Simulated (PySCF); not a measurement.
# C4H13AsSi: a tour of settings, part 2 of 2

PySCF 2.14.0. Atoms count from 0. Earlier steps stand in the parts before.

### 5 J couplings: HCTH407/pcseg-1

What the job is given:

```
{"job": {"kind": "j", "xc": "HCTH407", "basis": "pcseg-1"}, "charge": 0, "multiplicity": 1}
C     -0.361253     1.296044    -0.631655
C     -0.660186    -0.089737    -0.074980
C     -2.005329    -0.573117    -0.615344
C     -0.715445    -0.036521     1.448589
As     0.725321    -1.467467    -0.609352
Si     2.708029    -0.384317    -0.071331
H     -1.168209     1.988091    -0.384674
H      0.563706     1.694039    -0.214866
H     -0.266575     1.262023    -1.718181
H     -1.977185    -0.634373    -1.704692
H     -2.808497     0.107945    -0.330491
H     -2.240940    -1.564292    -0.223362
H     -1.507516     0.633027     1.785926
H     -0.913086    -1.029628     1.858108
H      0.230283     0.322720     1.856766
H      0.788899    -1.014171    -2.048239
H      2.968442     0.905981    -0.725566
H      3.832205    -1.259974    -0.429128
H      2.797532    -0.147023     1.378085
```

With the program's defaults for keys left out, this is: HCTH407/pcseg-1 indirect spin-spin coupling, non-relativistic, gas phase.

Output:

```text
coarse grid: 66600 points
cycle   1  E = -2686.5033428518  dE = -6.697e-01  |g| = 5.297e-01  |ddm| = 4.117e+00
cycle   2  E = -2686.3738964221  dE =  1.294e-01  |g| = 8.597e-01  |ddm| = 1.694e+00
cycle   3  E = -2686.5830033606  dE = -2.091e-01  |g| = 1.417e-01  |ddm| = 1.136e+00
cycle   4  E = -2686.5885693710  dE = -5.566e-03  |g| = 3.666e-02  |ddm| = 2.080e-01
cycle   5  E = -2686.5889100601  dE = -3.407e-04  |g| = 5.854e-03  |ddm| = 3.970e-02
cycle   6  E = -2686.5889213835  dE = -1.132e-05  |g| = 1.790e-03  |ddm| = 1.321e-02
cycle   7  E = -2686.5889224312  dE = -1.048e-06  |g| = 5.249e-04  |ddm| = 3.714e-03
final grid: 139672 points
cycle   8  E = -2686.5888538677  dE = -2.925e-07  |g| = 7.341e-04  |ddm| = 5.040e-03
cycle   9  E = -2686.5888536426  dE =  2.251e-07  |g| = 1.159e-03  |ddm| = 2.411e-03
cycle  10  E = -2686.5888540298  dE = -3.872e-07  |g| = 1.194e-04  |ddm| = 1.444e-03
cycle  11  E = -2686.5888540344  dE = -4.607e-09  |g| = 3.000e-05  |ddm| = 2.031e-04
cycle  12  E = -2686.5888540347  dE = -2.647e-10  |g| = 8.780e-06  |ddm| = 4.952e-05
converged SCF energy = -2686.5888540347

Indirect spin-spin couplings (Hz)
  i      j    bonds     total        FC       PSO       DSO        SD
  0 C    1 C    1     41.886    42.383    -0.817     0.320         -
  0 C    2 C    2      0.249     0.387    -0.183     0.045         -
  0 C    3 C    2     -0.007     0.127    -0.180     0.046         -
  0 C    5 Si   3     -3.448    -3.474     0.026    -0.022     0.022
  0 C    6 H    1    124.224   122.617     0.749     0.858         -
  0 C    7 H    1    125.739   124.098     0.706     0.935         -
  0 C    8 H    1    125.823   124.190     0.721     0.913         -
  0 C    9 H    3      1.776     1.669    -0.036     0.143         -
  0 C   10 H    3      2.084     1.992    -0.019     0.110         -
  0 C   11 H    3      8.327     8.431     0.273    -0.378         -
  0 C   12 H    3      1.950     1.857    -0.011     0.105         -
  0 C   13 H    3      8.457     8.553     0.277    -0.373         -
  0 C   14 H    3      1.897     1.771    -0.038     0.164         -
  0 C   15 H    3      2.180     1.931    -0.085     0.334         -
  0 C   16 H    4      0.656     0.505    -0.095     0.245         -
  1 C    2 C    1     42.354    42.802    -0.765     0.318         -
  1 C    3 C    1     42.158    42.561    -0.724     0.321         -
  1 C    5 Si   2      4.932     4.871     0.045     0.001     0.014
  1 C    6 H    2     -2.904    -3.247     0.183     0.159         -
  1 C    7 H    2     -2.907    -3.147     0.004     0.236         -
  1 C    8 H    2     -3.454    -3.696     0.013     0.229         -
  1 C    9 H    2     -3.127    -3.376     0.026     0.224         -
  1 C   10 H    2     -2.077    -2.416     0.193     0.146         -
  1 C   11 H    2     -2.928    -3.174     0.026     0.220         -
  1 C   12 H    2     -2.307    -2.648     0.189     0.152         -
  1 C   13 H    2     -2.982    -3.241     0.028     0.231         -
  1 C   14 H    2     -2.939    -3.200     0.021     0.241         -
  1 C   15 H    2     -4.949    -5.076     0.036     0.091         -
  1 C   16 H    3      0.822     0.819    -0.025     0.029         -
  1 C   17 H    3      5.452     5.835     0.047    -0.430         -
  1 C   18 H    3      0.225     0.206    -0.034     0.053         -
  2 C    3 C    2     -0.518    -0.382    -0.181     0.045         -
  2 C    5 Si   3     -4.802    -4.795    -0.058     0.069    -0.019
  2 C    6 H    3      2.425     2.320    -0.028     0.133         -
  2 C    7 H    3      8.190     8.284     0.273    -0.366         -
  2 C    8 H    3      1.535     1.430    -0.022     0.128         -
  2 C    9 H    1    124.588   122.927     0.766     0.895         -
  2 C   10 H    1    127.456   125.887     0.726     0.843         -
  2 C   11 H    1    124.934   123.292     0.747     0.895         -
  2 C   12 H    3      2.522     2.425    -0.018     0.115         -
  2 C   13 H    3      1.626     1.513    -0.027     0.140         -
  2 C   14 H    3      8.616     8.715     0.272    -0.371         -
  2 C   15 H    3      0.400     0.338    -0.018     0.080         -
  2 C   17 H    4     -0.497    -0.244     0.105    -0.358         -
  2 C   18 H    4     -0.178    -0.033     0.104    -0.249         -
  3 C    5 Si   3     -0.773    -0.821     0.036    -0.005     0.016
  3 C    6 H    3      1.886     1.797    -0.007     0.097         -
  3 C    7 H    3      2.046     1.904    -0.037     0.180         -
  3 C    8 H    3      8.212     8.303     0.280    -0.371         -
  3 C    9 H    3      8.703     8.805     0.276    -0.378         -
  3 C   10 H    3      2.410     2.316    -0.010     0.105         -
  3 C   11 H    3      1.761     1.635    -0.024     0.149         -
  3 C   12 H    1    127.081   125.480     0.744     0.856         -
  3 C   13 H    1    124.508   122.818     0.774     0.916         -
  3 C   14 H    1    124.984   123.305     0.749     0.930         -
  3 C   15 H    3      4.708     5.199     0.131    -0.622         -
  3 C   17 H    4     -0.363    -0.135     0.063    -0.291         -
  3 C   18 H    4      0.658     0.533    -0.089     0.214         -
  5 Si   6 H    4     -0.533    -0.595    -0.125     0.157     0.030
  5 Si   7 H    4      0.587     0.726     0.072    -0.310     0.099
  5 Si   9 H    4     -0.208    -0.376    -0.067     0.249    -0.014
  5 Si  10 H    4     -3.757    -3.895    -0.112     0.238     0.011
  5 Si  11 H    4     -0.339    -0.520    -0.073     0.297    -0.043
  5 Si  12 H    4      0.376     0.293    -0.107     0.163     0.027
  5 Si  13 H    4      0.351     0.237    -0.017     0.097     0.033
  5 Si  14 H    4      0.237     0.294     0.105    -0.247     0.086
  5 Si  15 H    2     10.672    10.484     0.231     0.024    -0.067
  5 Si  16 H    1   -211.520  -211.169     0.807    -0.332    -0.827
  5 Si  17 H    1   -208.206  -207.958     0.924    -0.324    -0.848
  5 Si  18 H    1   -209.211  -208.889     0.839    -0.342    -0.819
  6 H    7 H    2    -10.576   -10.551     1.857    -1.882         -
  6 H    8 H    2    -10.490   -10.431     1.878    -1.936         -
  6 H   10 H    4      0.413    -0.248    -1.006     1.667         -
  6 H   11 H    4     -0.335    -0.035     1.054    -1.354         -
  6 H   12 H    4      0.442    -0.156    -0.872     1.470         -
  6 H   13 H    4     -0.503    -0.203     1.059    -1.360         -
  6 H   17 H    5     -0.814    -0.042     0.548    -1.319         -
  6 H   18 H    5     -0.154     0.022     0.423    -0.599         -
  7 H    8 H    2    -10.142   -10.281     1.863    -1.724         -
  7 H    9 H    4     -0.332    -0.040     1.039    -1.332         -
  7 H   10 H    4     -0.391    -0.119     1.014    -1.285         -
  7 H   11 H    4      2.427     2.933     1.254    -1.761         -
  7 H   13 H    4     -0.217     0.049     1.014    -1.280         -
  7 H   14 H    4      0.769    -0.217    -1.068     2.054         -
  7 H   15 H    4      0.228    -0.223     0.037     0.413         -
  7 H   16 H    5      1.087    -0.240    -1.196     2.524         -
  7 H   17 H    5     -1.135    -0.224     0.090    -1.001         -
  7 H   18 H    5      0.489     0.006    -0.585     1.068         -
  8 H    9 H    4      0.737    -0.119    -0.928     1.784         -
  8 H   11 H    4     -0.399    -0.085     1.035    -1.350         -
  8 H   12 H    4     -0.425    -0.114     1.069    -1.380         -
  8 H   13 H    4      2.316     2.849     1.252    -1.785         -
  8 H   14 H    4     -0.324    -0.056     0.993    -1.261         -
  8 H   15 H    4      1.560    -0.557    -1.128     3.246         -
  8 H   16 H    5      0.739     0.120    -0.307     0.926         -
  8 H   17 H    5     -0.700     0.012     0.210    -0.922         -
  8 H   18 H    5     -0.388     0.069     0.371    -0.827         -
  9 H   10 H    2    -10.277   -10.186     1.921    -2.011         -
  9 H   11 H    2     -9.963   -10.076     1.921    -1.809         -
  9 H   12 H    4     -0.455    -0.142     1.063    -1.376         -
  9 H   13 H    4     -0.368    -0.052     1.028    -1.344         -
  9 H   14 H    4      2.300     2.824     1.253    -1.778         -
  9 H   15 H    4      1.353    -0.077    -0.775     2.205         -
  9 H   16 H    5     -0.373    -0.017     0.228    -0.584         -
  9 H   17 H    5     -0.727     0.149     0.287    -1.163         -
  9 H   18 H    5     -0.734     0.019     0.459    -1.212         -
 10 H   11 H    2    -10.370   -10.286     1.920    -2.004         -
 10 H   12 H    4      0.457    -0.172    -0.930     1.558         -
 10 H   14 H    4     -0.474    -0.189     1.037    -1.323         -
 10 H   15 H    4     -0.952    -0.666     0.746    -1.032         -
 10 H   16 H    5     -0.573    -0.237     0.467    -0.803         -
 10 H   17 H    5      0.673     1.433     0.500    -1.260         -
 10 H   18 H    5     -0.679    -0.306     0.478    -0.851         -
 11 H   13 H    4      0.784    -0.122    -0.963     1.869         -
 11 H   14 H    4     -0.298    -0.003     1.033    -1.328         -
 11 H   15 H    4     -0.857    -0.250     0.312    -0.918         -
 11 H   16 H    5     -0.736    -0.002     0.477    -1.211         -
 11 H   17 H    5     -0.779     0.166     0.313    -1.259         -
 11 H   18 H    5     -0.572    -0.020     0.327    -0.879         -
 12 H   13 H    2    -10.419   -10.375     1.901    -1.944         -
 12 H   14 H    2    -10.386   -10.358     1.882    -1.910         -
 12 H   15 H    4      1.780     2.872     0.845    -1.937         -
 12 H   16 H    5     -0.178     0.076     0.427    -0.681         -
 12 H   17 H    5     -0.735     0.024     0.526    -1.285         -
 13 H   14 H    2     -9.783    -9.953     1.884    -1.714         -
 13 H   15 H    4     -1.746     0.576     0.615    -2.938         -
 13 H   16 H    5     -0.618     0.005     0.449    -1.072         -
 13 H   17 H    5     -0.691     0.073     0.246    -1.010         -
 13 H   18 H    5      0.300    -0.023    -0.025     0.348         -
 14 H   15 H    4     -1.726     0.041     0.508    -2.274         -
 14 H   17 H    5     -0.889    -0.110     0.056    -0.835         -
 14 H   18 H    5      1.324    -0.039    -1.236     2.599         -
 15 H   16 H    3      5.318     4.657    -0.171     0.832         -
 15 H   17 H    3     -0.981    -0.661     0.081    -0.401         -
 15 H   18 H    3      6.509     8.651     0.450    -2.592         -
 16 H   17 H    2     -8.478    -7.503     0.486    -1.461         -
 16 H   18 H    2     -7.636    -6.660     0.443    -1.419         -
 17 H   18 H    2    -12.567   -11.578     0.496    -1.485         -
```

It took 1.8 min on 1 thread, shared host.

The basis is not made for couplings: without tight functions at the nuclei these values are rough.

A choice of the couplings up to four bonds, sorted by the number of bonds, with means over like pairs; isotopes 13C, 1H, 29Si:

```csv
pair,bonds,J (Hz),Fermi contact (Hz)
Si5–H16,1,-209.6,-209.3
C0–H6,1,125.5,123.8
C0–C1,1,42.1,42.6
Si5–H15,2,10.7,10.5
H6–H7,2,-10.3,-10.3
H16–H17,2,-9.6,-8.6
C1–H15,2,-4.9,-5.1
C1–Si5,2,4.9,4.9
C1–H6,2,-2.8,-3.1
C0–H9,3,4.1,4.1
H15–H16,3,3.6,4.2
C0–Si5,3,-3.0,-3.0
C0–H15,3,2.4,2.5
C1–H16,3,2.2,2.3
```

The spin-dipole term was solved for some atoms only; pairs without it lack that part.

The response was solved for the nuclei of C, H, Si alone, so couplings that need other nuclei can be missing.

Quadrupole couplings from the field gradients of the same density:

```csv
atom,isotope,eQq/h (MHz),η
As4,75As,-152.0,0.35
```

Joined with the shifts from before (PBE0/pcSseg-1, unscaled), the couplings predict the line list below for 500 MHz. Couplings to quadrupolar nuclei are left out.

¹H NMR δ 4.01 (d, J = 3.6 Hz, 3H), 2.87 (q, J = 3.6 Hz, 1H), 1.43 (s, 9H).

### 6 NMR shieldings: HCTH407/def2-SVP

Same as in step 5 but for these lines:

```diff
@@ -1,2 +1,2 @@
-{"job": {"kind": "j", "xc": "HCTH407", "basis": "pcseg-1"}, "charge": 0, "multiplicity": 1}
+{"job": {"kind": "nmr", "xc": "HCTH407", "basis": "def2-SVP", "pop": false}, "charge": 0, "multiplicity": 1}
 C     -0.361253     1.296044    -0.631655
```

Level: GIAO HCTH407/def2-SVP NMR shielding, non-relativistic, gas phase.

Output:

```text
coarse grid: 66600 points
cycle   1  E = -2686.3178550805  dE = -6.755e-01  |g| = 5.259e-01  |ddm| = 4.162e+00
cycle   2  E = -2686.1935165681  dE =  1.243e-01  |g| = 8.488e-01  |ddm| = 1.860e+00
cycle   3  E = -2686.3984160240  dE = -2.049e-01  |g| = 1.378e-01  |ddm| = 1.218e+00
cycle   4  E = -2686.4036177129  dE = -5.202e-03  |g| = 4.109e-02  |ddm| = 2.132e-01
cycle   5  E = -2686.4040344688  dE = -4.168e-04  |g| = 5.602e-03  |ddm| = 4.380e-02
cycle   6  E = -2686.4040445413  dE = -1.007e-05  |g| = 1.841e-03  |ddm| = 1.288e-02
cycle   7  E = -2686.4040456718  dE = -1.130e-06  |g| = 5.204e-04  |ddm| = 3.637e-03
final grid: 139672 points
cycle   8  E = -2686.4040696378  dE = -2.289e-07  |g| = 8.564e-04  |ddm| = 5.614e-03
cycle   9  E = -2686.4040692555  dE =  3.824e-07  |g| = 1.432e-03  |ddm| = 3.001e-03
cycle  10  E = -2686.4040698611  dE = -6.057e-07  |g| = 1.623e-04  |ddm| = 1.879e-03
cycle  11  E = -2686.4040698689  dE = -7.823e-09  |g| = 2.922e-05  |ddm| = 2.428e-04
cycle  12  E = -2686.4040698692  dE = -2.360e-10  |g| = 9.398e-06  |ddm| = 5.262e-05
converged SCF energy = -2686.4040698692

GIAO shielding tensors (ppm)
atom      isotropic    diamagn.    paramagn.     s11        s22        s33       span
  0 C      155.641     246.925     -91.284    136.550    145.828    184.544     47.994
  1 C      153.651     245.909     -92.258    141.911    149.100    169.942     28.030
  2 C      157.878     244.829     -86.951    138.615    147.000    188.020     49.404
  3 C      162.612     246.550     -83.939    149.371    149.767    188.697     39.326
  4 As    1665.170    2877.859   -1212.689   1434.385   1502.971   2058.155    623.770
  5 Si     482.284     881.162    -398.878    451.926    471.895    523.032     71.107
  6 H       30.547      31.885      -1.338     26.772     27.736     37.133     10.361
  7 H       30.034      34.110      -4.076     25.159     30.267     34.677      9.518
  8 H       30.289      32.876      -2.587     26.325     28.789     35.753      9.428
  9 H       30.385      30.928      -0.543     26.230     28.717     36.209      9.979
 10 H       30.646      30.400       0.246     27.137     27.656     37.145     10.008
 11 H       30.210      30.473      -0.264     26.233     28.371     36.025      9.791
 12 H       30.819      31.508      -0.689     27.341     27.938     37.179      9.839
 13 H       30.433      31.579      -1.146     26.436     28.407     36.455     10.019
 14 H       30.375      33.462      -3.086     25.153     30.319     35.654     10.500
 15 H       28.797      31.420      -2.623     22.533     25.557     38.303     15.769
 16 H       27.639      30.497      -2.858     23.747     25.844     33.326      9.579
 17 H       27.930      28.925      -0.996     24.190     25.243     34.356     10.166
 18 H       27.933      30.506      -2.572     24.325     26.338     33.137      8.812
```

It took 93 s on 1 thread, shared host.

This run: σ C1 153.7, C0 158.7, As4 1665, Si5 482.3, H16 27.83, H15 28.80 ppm (means over like atoms).

### 7 Side by side: NMR shifts

Shifts (ppm), means over like atoms, with basis size and wall time:

```csv
run,C1,C0,H16,H15,H6,Si5,functions,time
PBE0/pcSseg-1,37.7,35.5,4.01,2.87,1.43,-91.4,198,93 s
HCTH407/def2-SVP,38.5,33.4,3.92,2.96,1.34,-86.4,171,93 s
```

### 8 Side by side: electronic excitations

Excitations and ground-state properties, with basis size and wall time:

```csv
run,lowest singlet (eV),brightest (eV),f,gap (eV),α (Å³),μ (D),functions,time
PBE0/def2-SVPD,5.68,6.24,0.105,6.92,16.59,1.35,246,2.1 min
PBE0/6-31G,6.09,8.65,0.302,7.17,13.96,1.60,102,66 s
```

### 9 What came out

What follows sums up all 2 parts.

```
                                                               quantity                        value
¹³C shifts against TMS (PBE0/pcSseg-1, means over atoms taken as alike)               37.7, 35.5 ppm
 ¹H shifts against TMS (PBE0/pcSseg-1, means over atoms taken as alike)         4.01, 2.87, 1.43 ppm
                               ⁷⁵As shifts against AsH3 (PBE0/pcSseg-1)                      365 ppm
                                ²⁹Si shifts against TMS (PBE0/pcSseg-1)                    -91.4 ppm
                                        lowest singlet (PBE0/def2-SVPD)  5.68 eV (218 nm), f = 0.029
                               brightest single state of those computed  state 3, 6.24 eV, f = 0.105
                                                         lowest triplet                      4.88 eV
                        largest coupling of the table (HCTH407/pcseg-1)  ¹J(Si,H) Si5–H16, -209.6 Hz
                                              range of the shift of Si5           -91.4 to -86.4 ppm
                                            range of the lowest singlet              5.68 to 6.09 eV
```

Single values in the summary come from the first run of each kind that ended normally (PBE0/pcSseg-1; PBE0/def2-SVPD; HCTH407/pcseg-1), which need not be the best level. At PBE0/pcSseg-1: Shielding is most anisotropic at As4 (span 683 ppm, paramagnetic term -1254 ppm). The first singlet state (HOMO→LUMO 0.94) lies at 5.68 eV and is weak; of the 6 states computed, the strongest absorption comes from state 3 at 6.24 eV (the last state computed is bright too, and its partners may lie past the list). The lowest triplet lies 0.80 eV below the lowest singlet (triplets in Tamm-Dancoff, singlets in full TDDFT). In the run at HCTH407/pcseg-1, the largest coupling of the table is Si5–H16 (mean over like pairs), -209.6 Hz, of which the Fermi-contact term gives -209.3 Hz. Among the atoms with a shift in every run: Across the 2 runs the shift of Si5 moves most, between -91.4 (PBE0/pcSseg-1) and -86.4 ppm (HCTH407/def2-SVP). The lowest singlet runs from 5.68 eV (PBE0/def2-SVPD) to 6.09 eV (PBE0/6-31G), while the orbital gap spans 6.92 to 7.17 eV. The lowest state need not be the same one in every run. The runs solved for a few states only, so the brightest column depends on that window. Spin-orbit coupling is left out, which matters for shieldings and couplings at and beside the heavy atoms. Couplings from bases without tight functions are rough.
